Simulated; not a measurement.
**RbW3: one candidate structure**

Where does RbW3 go from the start given, Cu3Pd type (P4/mmm, No. 123)?

Computed with an electronic-structure code (DFT PBE, scalar-relativistic, plane waves, PAW, unless a step's input says otherwise).

1 further run of the same task is left out (it didn't finish).

**1. The starting structure**

It takes space group P4/mmm (No. 123, tetragonal). Conventional cell: a = 4.415 Å, b = 4.415 Å, c = 4.369 Å, α = 90.00°, β = 90.00°, γ = 90.00°. Rb (site symmetry 4/mmm) has 12 W at 3.11 to 3.12 Å as nearest neighbours. W (site symmetry mmm) is surrounded by 4 Rb at 3.11 Å and 8 W at 3.11 to 3.12 Å. W (site symmetry 4/mmm) is surrounded by 8 W at 3.11 Å and 4 Rb at 3.12 Å.

Structure file:

```
CELL_PARAMETERS angstrom
4.41483 0.00000 0.00000
0.00000 4.41483 0.00000
0.00000 0.00000 4.36945
ATOMIC_POSITIONS crystal
Rb 0.00000 0.00000 0.00000
W 0.00000 0.50000 0.50000
W 0.50000 0.00000 0.50000
W 0.50000 0.50000 0.00000
```

This is candidate A: Cu3Pd type (P4/mmm, No. 123).

**2. A first look at the start (candidate A)**

Contents of input.yaml:

```yaml
crystal:
  lattice:
    - [4.414827496, 0.0, 0.0]
    - [0.0, 4.414827496, 0.0]
    - [0.0, 0.0, 4.3694492312]
  atoms:
    - { symbol: Rb, position: [0.0, 0.0, 0.0] }
    - { symbol: W, position: [0.0, 0.5, 0.5] }
    - { symbol: W, position: [0.5, 0.0, 0.5] }
    - { symbol: W, position: [0.5, 0.5, 0.0] }
basis:
  ecutwfc: 420
kpoints:
  mp_grid: { grid: [4, 4, 4] }
hamiltonian:
  xc: pbe
scf:
  occupations: { method: gaussian, width: 0.1 }
  lower_state_search: "off"
output:
  forces: true
  stress: true
  eigenvalues: true
```

Started as:

```
$ dft run input.yaml --threads 1 --pin off --max-ram 2560MiB --backend cpu --events-out ev --progress --plain --runs-dir out
```

Output, shortened:

```text
Warning: RAYON_NUM_THREADS=1 ignored (pool sized by the plan → 1); use --threads N
[...]
Pseudopotentials: kind: paw
Pseudopotential: Rb, paw, valence charge 9, recommended cutoff 420 eV (normal), Rb.paw
Pseudopotential: W, paw, valence charge 14, recommended cutoff 420 eV (normal), W.paw
Functional definition: PBE
[...]
Crystal: 4 atoms, lattice volume = 85.164 Å³
Basis set: ecut = 420 eV, 1703 PW (Γ), exchange–correlation on 60×60×60 points (8 copies of the dense FFT grid, shifted against one another)
Bands: 31, of which v1, the nominal top of the filled ones, is band 26 counted from 1 (25 counted from 0)
Symmetry: 16 space group operations
Space group: P4/mmm (ITA 123), of the structure as read, at distance tolerance 4.4e-5 Å
[...]
SCF converged after 7 iterations
Free energy (F): -34411.249701 eV
[...]
E sigma→0 (E₀):  -34411.234795 eV
Entropy (-TS):   -0.029812 eV (-7.453 meV/atom)
Fermi energy:    15.166388 eV
[...]
--- Forces (eV/Å), atoms counted from 1 ---
  atom   1  Rb    -0.00000000    -0.00000000     0.00000000
  atom   2  W      0.00000000     0.00000000     0.00000000
  atom   3  W      0.00000000     0.00000000     0.00000000
  atom   4  W      0.00000000     0.00000000     0.00000000
[...]
--- Stress (GPa, compression-positive) ---
      -10.089874       0.000000       0.000000
        0.000000     -10.089874       0.000000
        0.000000       0.000000     -10.469410
  P = ⅓ Tr σ = -10.2164 GPa (-102.164 kbar)
--- Band table (eV; the first three rows and the last of 18) ---
[...]
```

Wall time 2 s (1 thread of Arm Neoverse V2, shared host); peak memory 0.33 GiB.

The probe gives pressure -10.2 GPa, largest force 0.00 eV/Å, gap on this mesh none (metal). Stress or forces are large, so a loose relaxation on a coarse mesh comes first.

(Continued in part 2 of 4.)
